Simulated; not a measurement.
# NbInI2: a trial structure relaxed, part 2 of 4

The task: take a trial cell of NbInI2 to zero force and stress.

DFT PBE, scalar-relativistic, plane waves, PAW. Earlier steps stand in the parts before.

### 3 Rough relaxation on the coarse mesh

Input file input.yaml:

```yaml
crystal:
  lattice:
    - [2.1195346, 1.22371387, 6.98136594]
    - [-2.1195346, 1.22371387, 6.98136594]
    - [0.0, -2.44742774, 6.98136594]
  atoms:
    - { symbol: Nb, position: [0.0, 0.0, 0.0] }
    - { symbol: In, position: [0.5, 0.5, 0.5] }
    - { symbol: I, position: [0.74580788, 0.74580788, 0.74580788] }
    - { symbol: I, position: [0.25419212, 0.25419212, 0.25419212] }
basis:
  ecutwfc: 420
kpoints:
  mp_grid: { grid: [6, 6, 6] }
hamiltonian:
  xc: pbe
scf:
  occupations: { method: gaussian, width: 0.1 }
  lower_state_search: "off"
output:
  forces: true
  stress: true
  eigenvalues: true
relax:
  adjacent_minimum: "off"
  f_tol: 0.04
  max_steps: 70
  cell: { stress_tol: 0.4 }
```

Started as:

```bash
$ dft run input.yaml --threads 1 --pin off --max-ram 2560MiB --backend cpu --events-out ev --progress --plain --runs-dir out
```

The program printed:

```text
Warning: RAYON_NUM_THREADS=1 ignored (pool sized by the plan → 1); use --threads N
basis.fft_grid_basis auto: the FFT boxes are laid along the combinations [[1, 0, -1], [0, 1, -1], [0, 0, 1]] of the cell's own vectors, 4.239, 4.239 and 7.398 Å long. The dense box has 30×30×50 points. Along the cell's own vectors, as sized, it would have 50×50×50, 2.78 times as many. Of the 12 symmetry operations that the crystal satisfies within crystal.symmetry.tolerance (time reversal apart; of a slab, those that keep its plane) the dense box along the cell's own vectors carries 12, and the one as laid loses 8 of those. basis.fft_grid_basis: typed keeps the cell's own vectors: state it where this run's energies or levels are differenced outside the engine with another run's, or held beside a run that keeps those vectors.
Engine: dft, aarch64-unknown-linux-gnu
Pseudopotentials: kind: paw
Pseudopotential: Nb, paw, valence charge 13, recommended cutoff 420 eV (normal), Nb.paw
Pseudopotential: In, paw, valence charge 13, recommended cutoff 420 eV (normal), In.paw
Pseudopotential: I, paw, valence charge 17, recommended cutoff 420 eV (normal), I.paw
Functional definition: PBE
  parameter kappa = 0.804
  parameter beta = 0.06672455060314922
  exchange = pbe_x(kappa = kappa, mu = beta*pi^2/3)
  correlation = pbe_c(beta = beta)
Crystal: 4 atoms, lattice volume = 108.646 Å³
Basis set: ecut = 420 eV, 2123 PW (Γ), FFT grids on a1−a3, a2−a3, a3, exchange–correlation on 60×60×100 points (8 copies of the dense FFT grid, shifted against one another)
Bands: 36, of which v1, the nominal top of the filled ones, is band 30 counted from 1 (29 counted from 0)
Symmetry: 12 space group operations
Space group: R-3m (ITA 166), of the structure as read, at distance tolerance 4.8e-5 Å
k-points: 32 of 216
Non-local potential: Nb, projectors of the file, l = 0: 3, l = 1: 2, l = 2: 2, l = 3: 1
Non-local potential: In, projectors of the file, l = 0: 2, l = 1: 2, l = 2: 2, l = 3: 2
Non-local potential: I, projectors of the file, l = 0: 2, l = 1: 2, l = 2: 2, l = 3: 2
PAW form: soft (Blöchl's): semilocal exchange-correlation on the pseudo side does not see the compensation charge
PAW one-centre angular grid: Nb, 590 points (default); XC on 64 Gauss nodes
PAW one-centre angular grid: In, 590 points (default); XC on 64 Gauss nodes
PAW one-centre angular grid: I, 590 points (default); XC on 64 Gauss nodes
Initial density: superposition of atomic densities (neutral atoms: chi_scale 0, normalization atom), corrected by the library's trained network
Initial wavefunctions: pseudopotential atomic-orbital guess
Functional: x = pbe(κ = 0.804, μ = 0.2195149727645171), c = pbe(β = 0.06672455060314922)
SCF iter   1: F=—  HF=-25173.577608 eV  |F-HF|=—  |Δ(HF+E_count)|=         —  Δρ=8.08e-3  dr2=2.52e-1  ethr=1.77e-3  ⟨swp⟩=6.7  Hψ=4817  notcnv=0
preconditioner: auto → Kerker (q_TF=auto, 2.471 Å⁻¹)  [metal: Δε(μ)=0.003 eV  Ē_g=10.564 eV  σ=0.100 eV  W_gap=0.02  n_scr=28 (ndim 8)  ℏωp=20.2 eV  f_vac=0.001  D(μ)=6.76/eV (n_scr^D=60)]
SCF iter   2: F=—  HF=-25173.553976 eV  |F-HF|=—  |Δ(HF+E_count)|=   2.36e-2  Δρ=3.62e-3  dr2=5.79e-2  ethr=4.20e-4  ⟨swp⟩=2.0  Hψ=1755  notcnv=0  defer=1
SCF iter   3: F=—  HF=-25173.547122 eV  |F-HF|=—  |Δ(HF+E_count)|=   6.85e-3  Δρ=1.55e-3  dr2=1.63e-2  ethr=9.66e-5  ⟨swp⟩=1.5  Hψ=1220  notcnv=0  defer=1
SCF iter   4: F=—  HF=-25173.544333 eV  |F-HF|=—  |Δ(HF+E_count)|=   2.79e-3  Δρ=5.81e-4  dr2=4.36e-4  ethr=2.72e-5  ⟨swp⟩=2.0  Hψ=1430  notcnv=0  defer=1
SCF iter   5: F=—  HF=-25173.544406 eV  |F-HF|=—  |Δ(HF+E_count)|=   7.28e-5  Δρ=1.42e-4  dr2=6.04e-5  ethr=7.27e-7  ⟨swp⟩=2.2  Hψ=1469  notcnv=0  defer=1
SCF iter   6: F=—  HF=-25173.544409 eV  |F-HF|=—  |Δ(HF+E_count)|=   3.26e-6  Δρ=4.43e-5  dr2=3.66e-6  ethr=1.01e-7  ⟨swp⟩=2.0  Hψ=1590  notcnv=0  defer=7
SCF iter   7: F=—  HF=-25173.544410 eV  |F-HF|=—  |Δ(HF+E_count)|=   6.91e-7  Δρ=2.22e-5  dr2=5.82e-7  ethr=6.11e-9  ⟨swp⟩=2.0  Hψ=2069  notcnv=0  defer=7
SCF iter   8: F=-25173.544410 eV  HF=-25173.544410 eV  |F-HF|=1.13e-8  |Δ(HF+E_count)|=   1.44e-8  Δρ=6.30e-6  dr2=7.96e-8  ethr=1.67e-10  ⟨swp⟩=9.8  Hψ=5395  notcnv=0
SCF 1 converged in 8 iterations: F = -25173.544410 eV  dr2 = 7.96e-8
relax step   1: F+E_penalty+E_count = -25173.54440997 eV  Δ(F+E_penalty+E_count) = +0.000e0 eV  max|allowed force component| = 1.530e0 eV/Å  Δτ_max = 0.0000 Å  P = +4.803 GPa  Ω = 108.646 Å³  (8 SCF iters, dr2 threshold 1.00e-7 eV, accepted)
Crystal: 4 atoms, lattice volume = 114.880 Å³
Basis set: ecut = 420 eV, 2243 PW (Γ), FFT grids on a1−a3, a2−a3, a3, exchange–correlation on 60×60×100 points (8 copies of the dense FFT grid, shifted against one another)
Initial density: handed on by an earlier stage of this run
Initial wavefunctions: those handed on with the density
iter 1 solved again at ethr=2.08e-3 eV; its pass at ethr=3.10e-3 eV (dr2=1.25e0 eV) is discarded
SCF iter   1: F=—  HF=-25174.273851 eV  |F-HF|=—  |Δ(HF+E_count)|=         —  Δρ=1.56e-2  dr2=1.30e0  ethr=2.08e-3  ⟨swp⟩=1.0  Hψ=6712  notcnv=0
preconditioner: auto → Kerker (q_TF=auto, 2.448 Å⁻¹)  [metal: Δε(μ)=0.009 eV  Ē_g=10.605 eV  σ=0.100 eV  W_gap=0.05  n_scr=28 (ndim 8)  ℏωp=19.6 eV  f_vac=0.010  D(μ)=7.71/eV (n_scr^D=90)]
SCF iter   2: F=—  HF=-25174.165961 eV  |F-HF|=—  |Δ(HF+E_count)|=   1.08e-1  Δρ=8.01e-3  dr2=4.09e-1  ethr=2.08e-3  ⟨swp⟩=2.0  Hψ=1257  notcnv=0
SCF iter   3: F=—  HF=-25174.118630 eV  |F-HF|=—  |Δ(HF+E_count)|=   4.73e-2  Δρ=1.83e-3  dr2=1.44e-2  ethr=6.81e-4  ⟨swp⟩=2.7  Hψ=1551  notcnv=0
SCF iter   4: F=—  HF=-25174.117829 eV  |F-HF|=—  |Δ(HF+E_count)|=   8.00e-4  Δρ=7.42e-4  dr2=1.74e-3  ethr=2.41e-5  ⟨swp⟩=2.0  Hψ=1697  notcnv=0
SCF iter   5: F=—  HF=-25174.117695 eV  |F-HF|=—  |Δ(HF+E_count)|=   1.34e-4  Δρ=3.37e-4  dr2=2.75e-4  ethr=2.90e-6  ⟨swp⟩=3.0  Hψ=2151  notcnv=0  defer=2
SCF iter   6: F=—  HF=-25174.117705 eV  |F-HF|=—  |Δ(HF+E_count)|=   1.03e-5  Δρ=9.21e-5  dr2=1.24e-5  ethr=4.58e-7  ⟨swp⟩=2.0  Hψ=1363  notcnv=0  defer=2
SCF iter   7: F=—  HF=-25174.117710 eV  |F-HF|=—  |Δ(HF+E_count)|=   4.30e-6  Δρ=5.37e-5  dr2=3.09e-6  ethr=2.06e-8  ⟨swp⟩=3.1  Hψ=2496  notcnv=0  defer=2
SCF iter   8: F=—  HF=-25174.117710 eV  |F-HF|=—  |Δ(HF+E_count)|=   1.77e-7  Δρ=1.72e-5  dr2=4.40e-7  ethr=5.16e-9  ⟨swp⟩=2.6  Hψ=1932  notcnv=0  defer=2
SCF iter   9: F=-25174.117710 eV  HF=-25174.117710 eV  |F-HF|=5.17e-9  |Δ(HF+E_count)|=   1.10e-7  Δρ=4.37e-6  dr2=2.58e-8  ethr=6.67e-10  ⟨swp⟩=8.2  Hψ=4769  notcnv=0
SCF 2 converged in 9 iterations: F = -25174.117710 eV  dr2 = 2.58e-8
relax step   2: F+E_penalty+E_count = -25174.11770990 eV  Δ(F+E_penalty+E_count) = -5.733e-1 eV  max|allowed force component| = 6.739e-1 eV/Å  Δτ_max = 0.1950 Å  P = +2.948 GPa  Ω = 114.880 Å³  energy of the carried Pulay correction = -1.104e-3 eV  (9 SCF iters, dr2 threshold 4.00e-7 eV, accepted)
Crystal: 4 atoms, lattice volume = 122.665 Å³
Basis set: ecut = 420 eV, 2431 PW (Γ), FFT grids on a1−a3, a2−a3, a3, exchange–correlation on 60×60×100 points (8 copies of the dense FFT grid, shifted against one another)
iter 1 solved again at ethr=2.32e-3 eV; its pass at ethr=3.10e-3 eV (dr2=1.39e0 eV) is discarded
SCF iter   1: F=—  HF=-25174.511554 eV  |F-HF|=—  |Δ(HF+E_count)|=         —  Δρ=1.48e-2  dr2=1.44e0  ethr=2.32e-3  ⟨swp⟩=1.0  Hψ=6651  notcnv=0
preconditioner: auto → LDOS  [metal: Δε(μ)=0.020 eV  Ē_g=10.402 eV  σ=0.100 eV  W_gap=0.11  n_scr=28 (ndim 8)  ℏωp=19.0 eV  f_vac=0.014  D(μ)=4.99/eV (n_scr^D=36)  β→1.0]
SCF iter   2: F=—  HF=-25174.434739 eV  |F-HF|=—  |Δ(HF+E_count)|=   7.68e-2  Δρ=1.05e-2  dr2=1.67e-1  ethr=2.32e-3  ⟨swp⟩=3.6  Hψ=2423  notcnv=0
SCF iter   3: F=—  HF=-25174.383275 eV  |F-HF|=—  |Δ(HF+E_count)|=   5.15e-2  Δρ=2.71e-3  dr2=2.66e-2  ethr=2.78e-4  ⟨swp⟩=2.8  Hψ=2537  notcnv=0  defer=23
SCF iter   4: F=—  HF=-25174.381056 eV  |F-HF|=—  |Δ(HF+E_count)|=   2.22e-3  Δρ=1.06e-3  dr2=5.45e-3  ethr=4.43e-5  ⟨swp⟩=1.1  Hψ=1131  notcnv=0  defer=23
SCF iter   5: F=—  HF=-25174.380699 eV  |F-HF|=—  |Δ(HF+E_count)|=   3.57e-4  Δρ=2.98e-4  dr2=2.23e-4  ethr=9.08e-6  ⟨swp⟩=1.9  Hψ=1172  notcnv=0  defer=23
SCF iter   6: F=—  HF=-25174.380717 eV  |F-HF|=—  |Δ(HF+E_count)|=   1.87e-5  Δρ=1.01e-4  dr2=1.93e-5  ethr=3.71e-7  ⟨swp⟩=2.1  Hψ=1478  notcnv=0  defer=23
SCF iter   7: F=—  HF=-25174.380715 eV  |F-HF|=—  |Δ(HF+E_count)|=   2.89e-6  Δρ=3.67e-5  dr2=2.28e-6  ethr=3.21e-8  ⟨swp⟩=2.0  Hψ=1733  notcnv=0  defer=23
SCF iter   8: F=-25174.380714 eV  HF=-25174.380715 eV  |F-HF|=1.21e-7  |Δ(HF+E_count)|=   6.09e-8  Δρ=1.27e-5  dr2=2.63e-7  ethr=6.67e-10  ⟨swp⟩=10.2  Hψ=5318  notcnv=0
SCF 3 converged in 8 iterations: F = -25174.380714 eV  dr2 = 2.63e-7
relax step   3: F+E_penalty+E_count = -25174.38071438 eV  Δ(F+E_penalty+E_count) = -2.630e-1 eV  max|allowed force component| = 8.491e-2 eV/Å  Δτ_max = 0.1374 Å  P = +1.325 GPa  Ω = 122.665 Å³  energy of the carried Pulay correction = -2.400e-3 eV  (8 SCF iters, dr2 threshold 4.00e-7 eV, accepted)
[... from here on, the SCF cycles and remarks between the steps are left out ...]
relax step   4: F+E_penalty+E_count = -25174.49546462 eV  Δ(F+E_penalty+E_count) = -1.148e-1 eV  max|allowed force component| = 1.091e-2 eV/Å  Δτ_max = 0.0343 Å  P = +0.188 GPa  Ω = 127.268 Å³  energy of the carried Pulay correction = -3.126e-3 eV  (7 SCF iters, dr2 threshold 4.00e-7 eV, accepted)
relax step   5: F+E_penalty+E_count = -25174.64311378 eV  Δ(F+E_penalty+E_count) = -1.476e-1 eV  max|allowed force component| = 1.515e-1 eV/Å  Δτ_max = 0.0129 Å  P = -0.259 GPa  Ω = 128.621 Å³  energy of the carried Pulay correction = -3.334e-3 eV  (8 SCF iters, dr2 threshold 4.00e-7 eV, accepted)
relax step   6: F+E_penalty+E_count = -25174.82597902 eV  Δ(F+E_penalty+E_count) = -1.829e-1 eV  max|allowed force component| = 2.319e-1 eV/Å  Δτ_max = 0.0067 Å  P = -1.145 GPa  Ω = 128.668 Å³  energy of the carried Pulay correction = -3.341e-3 eV  (8 SCF iters, dr2 threshold 4.00e-7 eV, accepted)
relax step   7: F+E_penalty+E_count = -25175.02875950 eV  Δ(F+E_penalty+E_count) = -2.028e-1 eV  max|allowed force component| = 2.147e-1 eV/Å  Δτ_max = 0.0169 Å  P = -2.367 GPa  Ω = 126.723 Å³  energy of the carried Pulay correction = -3.042e-3 eV  (7 SCF iters, dr2 threshold 4.00e-7 eV, accepted)
relax step   8: F+E_penalty+E_count = -25175.30786067 eV  Δ(F+E_penalty+E_count) = -2.791e-1 eV  max|allowed force component| = 1.984e-1 eV/Å  Δτ_max = 0.0631 Å  P = -1.765 GPa  Ω = 116.814 Å³  energy of the carried Pulay correction = -1.434e-3 eV  (8 SCF iters, dr2 threshold 4.00e-7 eV, accepted)
relax step   9: F+E_penalty+E_count = -25175.39811229 eV  Δ(F+E_penalty+E_count) = -9.025e-2 eV  max|allowed force component| = 3.490e-1 eV/Å  Δτ_max = 0.1061 Å  P = -0.374 GPa  Ω = 105.752 Å³  energy of the carried Pulay correction = +5.342e-4 eV  (9 SCF iters, dr2 threshold 4.00e-7 eV, accepted)
relax step  10: F+E_penalty+E_count = -25175.37942258 eV  Δ(F+E_penalty+E_count) = +1.869e-2 eV  max|allowed force component| = 5.601e-1 eV/Å  Δτ_max = 0.0698 Å  P = +2.410 GPa  Ω = 105.403 Å³  energy of the carried Pulay correction = +5.997e-4 eV  (8 SCF iters, dr2 threshold 4.00e-7 eV, rejected (line search))
relax step  11: F+E_penalty+E_count = -25175.41371589 eV  Δ(F+E_penalty+E_count) = -1.560e-2 eV  max|allowed force component| = 5.046e-2 eV/Å  Δτ_max = 0.0321 Å  P = +0.058 GPa  Ω = 107.364 Å³  energy of the carried Pulay correction = +2.348e-4 eV  (9 SCF iters, accepted)
relax step  12: F+E_penalty+E_count = -25175.41485435 eV  Δ(F+E_penalty+E_count) = -1.138e-3 eV  max|allowed force component| = 4.823e-4 eV/Å  Δτ_max = 0.0055 Å  P = -0.058 GPa  Ω = 107.343 Å³  energy of the carried Pulay correction = +2.388e-4 eV  (6 SCF iters, dr2 threshold 4.00e-7 eV, accepted)
relax step  13: F+E_penalty+E_count = -25175.67034042 eV  Δ(F+E_penalty+E_count) = -2.555e-1 eV  max|allowed force component| = 1.650e-3 eV/Å  Δτ_max = 0.0000 Å  P = +2.965 GPa  Ω = 107.343 Å³  stress off target by 8.37e0 GPa  SCF on the basis re-selected at this cell (its energy is not comparable with the rows above)  (7 SCF iters)
relax step  14: F+E_penalty+E_count = -25175.77664914 eV  Δ(F+E_penalty+E_count) = -1.063e-1 eV  max|allowed force component| = 2.797e-3 eV/Å  Δτ_max = 0.0099 Å  P = +2.560 GPa  Ω = 107.725 Å³  energy of the carried Pulay correction = -7.517e-5 eV  (6 SCF iters, dr2 threshold 4.00e-7 eV, accepted)
relax step  15: F+E_penalty+E_count = -25175.90064538 eV  Δ(F+E_penalty+E_count) = -1.240e-1 eV  max|allowed force component| = 7.102e-2 eV/Å  Δτ_max = 0.0253 Å  P = +1.157 GPa  Ω = 110.661 Å³  energy of the carried Pulay correction = -5.845e-4 eV  (7 SCF iters, dr2 threshold 4.00e-7 eV, accepted)
relax step  16: F+E_penalty+E_count = -25175.95880140 eV  Δ(F+E_penalty+E_count) = -5.816e-2 eV  max|allowed force component| = 2.281e-2 eV/Å  Δτ_max = 0.0363 Å  P = +0.604 GPa  Ω = 113.370 Å³  energy of the carried Pulay correction = -1.044e-3 eV  (7 SCF iters, dr2 threshold 4.00e-7 eV, accepted)
relax step  17: F+E_penalty+E_count = -25175.97058212 eV  Δ(F+E_penalty+E_count) = -1.178e-2 eV  max|allowed force component| = 8.091e-3 eV/Å  Δτ_max = 0.0364 Å  P = -0.102 GPa  Ω = 117.215 Å³  energy of the carried Pulay correction = -1.668e-3 eV  (7 SCF iters, dr2 threshold 4.00e-7 eV, accepted)
Basis set: ecut = 420 eV, 2267 PW (Γ), FFT grids on a1−a3, a2−a3, a3, exchange–correlation on 50×50×144 points (8 copies of the dense FFT grid, shifted against one another)
iter 1 solved again at ethr=6.92e-7 eV; its pass at ethr=3.10e-3 eV (dr2=4.15e-4 eV) is discarded
SCF iter   1: F=—  HF=-25175.962407 eV  |F-HF|=—  |Δ(HF+E_count)|=         —  Δρ=1.19e-3  dr2=6.12e-5  ethr=6.92e-7  ⟨swp⟩=3.1  Hψ=7978  notcnv=0
preconditioner: auto → Kerker (q_TF=auto, 2.440 Å⁻¹)  [metal: Δε(μ)=0.090 eV  Ē_g=10.365 eV  σ=0.100 eV  W_gap=0.41  n_scr=32 (ndim 8)  ℏωp=19.4 eV  f_vac=0.005  D(μ)=2.47/eV (n_scr^D=6)]
SCF iter   2: F=—  HF=-25175.970903 eV  |F-HF|=—  |Δ(HF+E_count)|=   8.50e-3  Δρ=6.03e-4  dr2=1.18e-5  ethr=1.02e-7  ⟨swp⟩=2.0  Hψ=1432  notcnv=0
SCF iter   3: F=—  HF=-25175.973632 eV  |F-HF|=—  |Δ(HF+E_count)|=   2.73e-3  Δρ=1.53e-4  dr2=2.58e-6  ethr=1.96e-8  ⟨swp⟩=2.0  Hψ=1553  notcnv=0
SCF iter   4: F=—  HF=-25175.973781 eV  |F-HF|=—  |Δ(HF+E_count)|=   1.49e-4  Δρ=6.40e-5  dr2=9.96e-7  ethr=4.29e-9  ⟨swp⟩=2.0  Hψ=1491  notcnv=0
SCF iter   5: F=—  HF=-25175.973811 eV  |F-HF|=—  |Δ(HF+E_count)|=   3.02e-5  Δρ=1.41e-5  dr2=2.12e-7  ethr=1.66e-9  ⟨swp⟩=1.8  Hψ=1256  notcnv=0
SCF iter   6: F=—  HF=-25175.973813 eV  |F-HF|=—  |Δ(HF+E_count)|=   1.38e-6  Δρ=2.16e-6  dr2=2.80e-8  ethr=3.54e-10  ⟨swp⟩=1.2  Hψ=1180  notcnv=0
SCF iter   7: F=-25175.973813 eV  HF=-25175.973813 eV  |F-HF|=1.04e-9  |Δ(HF+E_count)|=   1.40e-8  Δρ=3.99e-7  dr2=1.29e-9  ethr=4.27e-12  ⟨swp⟩=5.5  Hψ=4845  notcnv=0
SCF 18 converged in 7 iterations: F = -25175.973813 eV  dr2 = 1.29e-9
relax step  18: F+E_penalty+E_count = -25175.97381271 eV  Δ(F+E_penalty+E_count) = -3.231e-3 eV  max|allowed force component| = 8.165e-3 eV/Å  Δτ_max = 0.0000 Å  P = -0.052 GPa  Ω = 117.215 Å³  stress off target by 8.73e-2 GPa  SCF on the basis re-selected at this cell (its energy is not comparable with the rows above)  (7 SCF iters)
basis re-selected at this cell: Δ(F+E_penalty+E_count) = -3.231e-3 eV, ΔP = +0.050 GPa vs the last step (what re-selecting the basis moved, of the pressure what is left beyond the Pulay correction that the steps carried, after the strain that the cell walked since its last selection, with what the two solves' SCF thresholds leave and, on support functions, any second-order correction that the steps lacked; it is no measure of the basis error at this ecutwfc). The dense FFT grid was sized anew with the basis: this SCF ran on 25×25×72 points, the steps before it on 25×25×64, so part of this shift can come from that change (see relax.cell in the input reference). This SCF's stress stands 8.73e-2 GPa from its target on what of the cell is left free (relax.cell.stress_tol is 4.00e-1 GPa) and its largest allowed force component is 8.16e-3 eV/Å (relax.f_tol is 4.00e-2 eV/Å): within both
SCF converged after 7 iterations
Free energy (F): -25175.973813 eV
Harris-Foulkes:  -25175.973813 eV  (|F-HF|=1.04e-9)
Internal energy: -25175.961482 eV  (E = F + TS)
E sigma→0 (E₀):  -25175.967647 eV
Entropy (-TS):   -0.012331 eV (-3.083 meV/atom)
Fermi energy:    10.904685 eV
--- Per-component energies (eV) ---
  E_band       = -858.479148
  E_kinetic    = 1010.808145
  E_local      = -6509.565094  (includes V_loc(G=0)·N_el)
  E_nonlocal   = 305.338665
  E_hartree    = 3069.968921
  E_xc         = -646.449280
  E_vxc        = -568.551096  (∫ρ·V_xc dr)
  E_paw        = -16856.564646  (= ΣΔE_a)
  E_vpaw       = -1236.449489  (= ΣTr[D̂ρ^β])
  E_aug_tail   = 0.000016  (compensation charges beyond the density's cutoff)
  E_ewald      = -5549.498208
  E_smearing   = -0.012331  (= −TS)
  E_closure    = 0.000000  (closes the sum)
  Σ components = -25175.973813   (vs F -25175.973813, Δ=0.00e0)
--- Forces (eV/Å), atoms counted from 1 ---
  atom   1  Nb    -0.00000000    -0.00000000    -0.00000000
  atom   2  In    -0.00000000    -0.00000000    -0.00000000
  atom   3  I      0.00000000     0.00000000    -0.00816485
  atom   4  I     -0.00000000    -0.00000000     0.00816485
  max |Σ_I F_I| component: 3.47e-18 eV/Å
--- Stress (GPa, compression-positive) ---
       -0.087318       0.000000       0.000000
        0.000000      -0.087318       0.000000
        0.000000       0.000000       0.018767
  P = ⅓ Tr σ = -0.0520 GPa (-0.520 kbar)
--- Band table (eV; the first three rows and the last of 32) ---
  k-point 0: bands = ["-44.9515", "-35.8409", "-35.8408", "-35.8337", "-35.8337", "-35.8337", "-35.8337", "-35.8057", "-35.8057", "-35.8056", "-35.8056", "-21.1363", "-20.9314", "-20.9314", "-4.6103", "-4.1811", "-3.7889", "-3.6701", "-3.6701", "-3.6653", "-3.6653", "3.3250", "5.3396", "5.8089", "7.6642", "7.6642", "9.1997", "9.1997", "9.5399", "10.3971", "10.3971", "12.0451", "12.3133", "12.3133", "14.6239", "15.0691"]
  k-point 1: bands = ["-44.9488", "-35.8402", "-35.8400", "-35.8343", "-35.8340", "-35.8339", "-35.8337", "-35.8056", "-35.8055", "-35.8041", "-35.8041", "-21.1274", "-20.9697", "-20.9403", "-4.3338", "-4.0018", "-3.7668", "-3.6787", "-3.6735", "-3.6703", "-3.6336", "3.7488", "5.5215", "5.8211", "7.0890", "7.2479", "7.5644", "8.5458", "9.6542", "10.4740", "10.9586", "11.3561", "12.2806", "12.9955", "14.9452", "15.6200"]
  k-point 2: bands = ["-44.9434", "-35.8388", "-35.8386", "-35.8355", "-35.8346", "-35.8343", "-35.8339", "-35.8054", "-35.8052", "-35.8010", "-35.8010", "-21.1097", "-21.0452", "-20.9579", "-3.7847", "-3.7591", "-3.6964", "-3.6795", "-3.6273", "-3.5601", "-3.5021", "4.6572", "4.7613", "5.1658", "6.2440", "6.7553", "7.1298", "8.0217", "9.0937", "10.7862", "11.6488", "11.8239", "12.2625", "12.3879", "13.1570", "14.3636"]
  k-point 31: bands = ["-44.9515", "-35.8409", "-35.8408", "-35.8337", "-35.8337", "-35.8337", "-35.8337", "-35.8057", "-35.8057", "-35.8056", "-35.8056", "-21.1363", "-20.9314", "-20.9314", "-4.5978", "-4.2062", "-3.7775", "-3.6701", "-3.6701", "-3.6653", "-3.6653", "3.8297", "4.0506", "7.0870", "7.6634", "7.6634", "8.9678", "9.2021", "9.2021", "10.3971", "10.3971", "11.6575", "12.3076", "12.3076", "15.0764", "15.7116"]
--- Relaxed structure (16 steps of the walk, 15 accepted, 2 SCFs on fresh bases) ---
  F+E_penalty+E_count = -25175.97381271 eV   max|allowed force component| = 8.165e-3 eV/Å   (the final SCF, on the basis selected at the relaxed cell)
  cell:  # Å, volume = 117.2152 Å³
    - [1.8096275384858094, 1.044788946477742, 10.332724921018107]
    - [-1.8096275384858094, 1.044788946477742, 10.332724921018107]
    - [7.397528035394491e-33, -2.0895778929554845, 10.332724921018107]
  atoms:
    - { symbol: Nb, position: [5.17664776875788e-20, 5.1766477687578536e-20, 5.1766477687578795e-20] }
    - { symbol: In, position: [0.49999999999999983, 0.49999999999999983, 0.5] }
    - { symbol: I, position: [0.7299480163046983, 0.7299480163046983, 0.7299480163046986] }
    - { symbol: I, position: [0.2700519836953013, 0.2700519836953013, 0.2700519836953014] }
```

It took 2 min on 1 thread of Arm Neoverse V2, shared host; peak memory 0.45 GiB.

Relaxation path:

| step | E - E(step 1) (eV/cell) | largest force component (eV/Å) | pressure (GPa) | volume (Å³) |
| --- | --- | --- | --- | --- |
| 1 | 0.0000 | 1.5301 | 4.80 | 108.65 |
| 2 | -0.5733 | 0.6739 | 2.95 | 114.88 |
| 3 | -0.8363 | 0.0849 | 1.32 | 122.66 |
| 4 | -0.9511 | 0.0109 | 0.19 | 127.27 |
| 5 | -1.0987 | 0.1515 | -0.26 | 128.62 |
| 6 | -1.2816 | 0.2319 | -1.15 | 128.67 |
| 7 | -1.4844 | 0.2147 | -2.37 | 126.72 |
| 8 | -1.7635 | 0.1984 | -1.76 | 116.81 |
| 9 | -1.8537 | 0.3490 | -0.37 | 105.75 |
| 10 | -1.8350 | 0.5601 | 2.41 | 105.40 |
| 11 | -1.8693 | 0.0505 | 0.06 | 107.36 |
| 12 | -1.8704 | 0.0005 | -0.06 | 107.34 |
| 13 | -2.1259 | 0.0016 | 2.96 | 107.34 |
| 14 | -2.2322 | 0.0028 | 2.56 | 107.72 |
| 15 | -2.3562 | 0.0710 | 1.16 | 110.66 |
| 16 | -2.4144 | 0.0228 | 0.60 | 113.37 |
| 17 | -2.4262 | 0.0081 | -0.10 | 117.22 |
| 18 | -2.4294 | 0.0082 | -0.05 | 117.22 |

Step 1 is the start. Steps 13, 18 each repeat the geometry before them on a plane-wave basis chosen anew, so the energy can jump there without any move. Step 10 was tried and not accepted.

Lengths and angles in the start's conventional setting:

|  | before | after | change |
| --- | --- | --- | --- |
| a (Å) | 4.239 | 3.619 | -14.6 % |
| b (Å) | 4.239 | 3.619 | -14.6 % |
| c (Å) | 20.944 | 30.998 | +48.0 % |
| volume (Å³/atom) | 27.16 | 29.30 | +7.9 % |
| shortest distance (Å) | 2.956 | 2.866 | -3.0 % |
| space group (0.01 Å) | R-3m | R-3m | same |

Forces and stress were held to the start's 12 operations: a distortion of lower symmetry was not tested.

(Continued in part 3 of 4.)
